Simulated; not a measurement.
# ClF5Mo: molecular dynamics, part 2 of 2

Aim: follow the molecule's vibrations and see whether its bonds hold. The start is relaxed first. Runs: 47 steps of 2 fs at constant energy, with velocities drawn for 1000 K; 136 steps of 2 fs under a Nosé-Hoover thermostat at 300 K.

RKS B3LYP/def2-SVP.

## Step 6: Run 2

136 steps of 2 fs under a Nosé-Hoover thermostat at 300 K, from the relaxed start.

input.yaml reads:

```yaml
crystal:
  periodic: [false, false, false]
  atoms:
    - { symbol: Mo, position_ang: [-0.039295, 0.0, 0.0] }
    - { symbol: F, position_ang: [0.003816, 0.0, 1.833158] }
    - { symbol: F, position_ang: [1.800271, 0.0, 0.0] }
    - { symbol: F, position_ang: [0.003816, 1.833158, 0.0] }
    - { symbol: Cl, position_ang: [-2.31624, 0.0, 0.0] }
    - { symbol: F, position_ang: [0.003816, -1.833158, 0.0] }
    - { symbol: F, position_ang: [0.003816, 0.0, -1.833158] }
basis:
  gaussian: { orbitals: def2-SVP }
hamiltonian:
  xc: b3lyp
md:
  timestep: 2.0
  n_steps: 136
  ensemble: nvt_nose_hoover
  temperature: 300.0
  initial_velocities: maxwell_boltzmann
  seed: 865755
```

Command:

```console
$ dft run input.yaml --threads 2 --pin off --max-ram 3072MiB --backend cpu --events-out ev --progress --plain --runs-dir out
```

Output (excerpt; [...] marks lines left out):

```text
Warning: RAYON_NUM_THREADS=2 ignored (pool sized by the plan → 2); use --threads N
[...]
Functional definition: B3LYP
[...]
1231 factors; integrals over basis functions are off by at most 2.6e-4 eV
[...]
mean field -27954.52757234 eV, -1027.3099400242 hartree, gradient 5.1e-5 eV, S^2 0.000000; 0 other end points of the search recorded, 0 dependent functions left out
[...]
reference -27954.52789400 eV, -1027.3099518448 hartree; 38, 38 occupied and 81, 81 virtual orbitals, 1231 factors
md step     0: t =     0.00 fs  T =   300.0 K  F+E_penalty+E_count = -27954.52757234 eV  E_kin = 0.193890 eV  conserved = -27954.33368234 eV  (34 SCF iters)
[...]
md step    17: t =    34.00 fs  T =    79.1 K  F+E_penalty+E_count = -27954.38103364 eV  E_kin = 0.051099 eV  conserved = -27954.33276728 eV  (38 SCF iters)
[...]
md step    34: t =    68.00 fs  T =   156.8 K  F+E_penalty+E_count = -27954.41255805 eV  E_kin = 0.101312 eV  conserved = -27954.33306882 eV  (37 SCF iters)
[...]
md step    51: t =   102.00 fs  T =   144.7 K  F+E_penalty+E_count = -27954.37462218 eV  E_kin = 0.093507 eV  conserved = -27954.33282897 eV  (38 SCF iters)
[...]
md step    67: t =   134.00 fs  T =   268.4 K  F+E_penalty+E_count = -27954.40808743 eV  E_kin = 0.173465 eV  conserved = -27954.33272332 eV  (37 SCF iters)
md step    68: t =   136.00 fs  T =   257.1 K  F+E_penalty+E_count = -27954.39759299 eV  E_kin = 0.166171 eV  conserved = -27954.33258179 eV  (37 SCF iters)
```

## Step 7: More of the same log: dynamics from the start

The log, continued (excerpt; [...] marks lines left out):

```text
md step    69: t =   138.00 fs  T =   250.0 K  F+E_penalty+E_count = -27954.39008386 eV  E_kin = 0.161584 eV  conserved = -27954.33252782 eV  (37 SCF iters)
[...]
md step    86: t =   172.00 fs  T =   349.1 K  F+E_penalty+E_count = -27954.41366569 eV  E_kin = 0.225647 eV  conserved = -27954.33302361 eV  (37 SCF iters)
[...]
md step   103: t =   206.00 fs  T =   267.3 K  F+E_penalty+E_count = -27954.34339850 eV  E_kin = 0.172742 eV  conserved = -27954.33275307 eV  (37 SCF iters)
[...]
md step   120: t =   240.00 fs  T =   121.8 K  F+E_penalty+E_count = -27954.23038888 eV  E_kin = 0.078737 eV  conserved = -27954.33196835 eV  (37 SCF iters)
[...]
md step   135: t =   270.00 fs  T =   321.6 K  F+E_penalty+E_count = -27954.34429114 eV  E_kin = 0.207853 eV  conserved = -27954.33287391 eV  (37 SCF iters)
[...]
md step   136: t =   272.00 fs  T =   347.0 K  F+E_penalty+E_count = -27954.35907681 eV  E_kin = 0.224258 eV  conserved = -27954.33301935 eV  (36 SCF iters)
Total energy: -27954.35939826 eV, -1027.3037597406 hartree
Atom 0 at    -0.014920    -0.003323     0.026674 Å, force    -1.009434     0.132627    -0.954051 eV/Å
Atom 1 at     0.089094     0.173726     1.835326 Å, force    -0.208309    -0.281689     0.330782 eV/Å
Atom 2 at     1.826017    -0.099319     0.052882 Å, force    -0.250831    -0.088147    -0.078315 eV/Å
Atom 3 at    -0.012886     1.807978    -0.074037 Å, force    -0.050001     0.598597     0.061088 eV/Å
Atom 4 at    -2.390115    -0.078004    -0.001367 Å, force     1.161927     0.183355     0.233946 eV/Å
Atom 5 at    -0.101860    -1.811382    -0.136174 Å, force     0.226912    -0.471632     0.296346 eV/Å
Atom 6 at     0.029913     0.091331    -1.810162 Å, force     0.129736    -0.073110     0.110204 eV/Å
Dipole moment:    -0.092169    -0.039911     0.094342 e Å
```

Run time: 35 min. Hardware: 2 threads of Intel Xeon at 2.50GHz (Skylake/Cascade Lake), shared host; peak memory 0.33 GiB.

## Step 8: The trajectory

One step in 10; energies are changes from step 0:

```tsv
time (fs)	T (K)	potential energy change (meV/atom)	conserved energy change (meV/atom)
0.0	300	0.0	0.00
20.0	123	16.5	0.08
40.0	126	16.8	0.11
60.0	150	16.4	0.13
80.0	149	18.6	0.10
100.0	150	21.1	0.11
120.0	228	17.2	0.12
140.0	248	20.2	0.16
160.0	325	16.8	0.13
180.0	256	25.8	0.14
200.0	215	30.6	0.14
220.0	380	17.2	0.08
240.0	122	42.5	0.24
260.0	206	36.0	0.23
272.0	347	24.1	0.09
```

time (fs), T (K) and a bar:
```
      0.0        300 ######################
     12.0        159 #######
     24.0        114 ###
     36.0         86 
     48.0        218 ##############
     60.0        150 #######
     70.0        164 ########
     82.0        139 #####
     94.0        154 #######
    106.0        142 ######
    118.0        209 #############
    130.0        289 #####################
    142.0        252 #################
    154.0        309 #######################
    166.0        333 #########################
    178.0        294 #####################
    190.0        124 ####
    202.0        238 ################
    212.0        293 #####################
    224.0        379 ##############################
    236.0        135 #####
    248.0        214 #############
    260.0        206 ############
    272.0        347 ###########################
```

## Step 9: Snapshots as a file

Positions (Å) and forces (eV/Å):

```xyz
7
time_fs=34.0 T=79 dE=0.1465
Mo   -0.016   -0.027   -0.026   -1.708    1.542    0.650
F    -0.041   -0.003    1.807    0.099   -0.334    0.114
F     1.783    0.138   -0.016    0.936   -0.392   -0.159
F     0.042    1.833    0.138   -0.313   -0.711   -0.520
Cl   -2.346    0.045   -0.002    0.676    0.016   -0.143
F     0.004   -1.846    0.066    0.220   -0.200   -0.061
F    -0.034   -0.068   -1.859    0.089    0.079    0.119
7
time_fs=68.0 T=157 dE=0.1150
Mo   -0.057   -0.003    0.006    1.746   -0.026    0.096
F    -0.031   -0.141    1.838    0.084    0.390   -0.014
F     1.809    0.075   -0.100   -0.678    0.147    0.200
F    -0.039    1.826    0.057    0.266    0.185    0.094
Cl   -2.263    0.091   -0.043   -1.202   -0.193   -0.010
F     0.097   -1.816    0.081   -0.178   -0.510   -0.258
F    -0.032   -0.097   -1.824   -0.038    0.007   -0.108
7
time_fs=102.0 T=145 dE=0.1529
Mo   -0.033    0.007    0.043    0.034   -1.608   -0.913
F     0.030   -0.125    1.866   -0.076    0.178   -0.100
F     1.826    0.070   -0.108   -0.798    0.105    0.324
F    -0.014    1.815   -0.006    0.128    0.629    0.196
Cl   -2.375    0.084   -0.087    0.953   -0.185    0.341
F     0.099   -1.848   -0.021   -0.258    0.703    0.266
F    -0.047   -0.105   -1.786    0.017    0.178   -0.113
7
time_fs=136.0 T=257 dE=0.1300
Mo   -0.044   -0.016    0.009   -0.774   -0.056   -0.402
F     0.050    0.004    1.844   -0.291   -0.233   -0.097
F     1.747    0.109    0.022    1.508   -0.447   -0.232
F     0.068    1.831    0.025   -0.495   -0.316   -0.113
Cl   -2.296    0.021   -0.038   -0.375    0.127    0.220
F    -0.021   -1.879   -0.027    0.202    0.894    0.159
F    -0.045   -0.023   -1.841    0.225    0.030    0.464
7
time_fs=170.0 T=347 dE=0.1138
Mo   -0.028   -0.008   -0.041   -0.094    1.552    0.764
F    -0.052    0.049    1.790    0.298    0.019    0.262
F     1.817   -0.078    0.076   -0.298    0.095   -0.143
F    -0.043    1.828    0.011    0.177    0.014   -0.116
Cl   -2.305   -0.030    0.082   -0.119   -0.001   -0.390
F    -0.052   -1.796    0.041    0.092   -1.486   -0.263
F     0.066    0.093   -1.863   -0.056   -0.194   -0.115
7
time_fs=204.0 T=255 dE=0.1905
Mo   -0.024    0.026   -0.025    0.041   -0.411    0.516
F    -0.024    0.096    1.799    0.343    0.143    0.210
F     1.830   -0.255    0.058   -0.933    0.706    0.082
F    -0.095    1.860   -0.065    0.247   -0.119    0.112
Cl   -2.361   -0.080    0.106    0.843    0.028   -0.403
F    -0.046   -1.802   -0.033   -0.334   -0.252   -0.161
F     0.153    0.121   -1.833   -0.207   -0.095   -0.356
7
time_fs=238.0 T=120 dE=0.2978
Mo   -0.062    0.022    0.025    0.703   -1.316   -0.735
F     0.158    0.200    1.857   -0.611   -0.270   -0.480
F     1.737   -0.155    0.085    1.042   -0.260   -0.129
F    -0.023    1.848   -0.097   -0.154    0.031    0.093
Cl   -2.262   -0.120    0.024   -1.266    0.261    0.250
F    -0.160   -1.871   -0.196    0.438    1.500    0.554
F     0.119    0.091   -1.817   -0.150    0.055    0.446
7
time_fs=272.0 T=347 dE=0.1685
Mo   -0.015   -0.003    0.027   -1.009    0.133   -0.954
F     0.089    0.174    1.835   -0.208   -0.282    0.331
F     1.826   -0.099    0.053   -0.251   -0.088   -0.078
F    -0.013    1.808   -0.074   -0.050    0.599    0.061
Cl   -2.390   -0.078   -0.001    1.162    0.183    0.234
F    -0.102   -1.811   -0.136    0.227   -0.472    0.296
F     0.030    0.091   -1.810    0.130   -0.073    0.110
```

Reading of run 2. The conserved energy strays from its start by at most 0.26 meV/atom, 1.3 % of the mean kinetic energy, so a step of 2 fs is short enough over this time. The bonding pattern survives the run.

## Step 10: What came out

What follows sums up all 2 parts.

```
                                     quantity                                    value
                      relaxation of the start                  3 moves, 0.415 eV lower
                                run 1: length                         47 steps of 2 fs
      run 1: temperature, first and last step                           1000 and 302 K
              run 1: temperature, second half            mean 506 K, from 247 to 715 K
         run 1: potential energy, second half  +46 meV/atom from this run's first step
    run 1: largest change of the total energy                            0.92 meV/atom
                run 1: bonds formed or broken                                        0
                                run 2: length                        136 steps of 2 fs
      run 2: temperature, first and last step                            300 and 347 K
              run 2: temperature, second half            mean 256 K, from 120 to 388 K
         run 2: potential energy, second half  +27 meV/atom from this run's first step
run 2: largest change of the conserved energy                            0.26 meV/atom
                run 2: bonds formed or broken                                        0
```

What this shows: Mean temperatures of the second halves: 506 K, 256 K. No bond formed or broke in any run. Averages from a run of 272 fs with 7 atoms are rough.
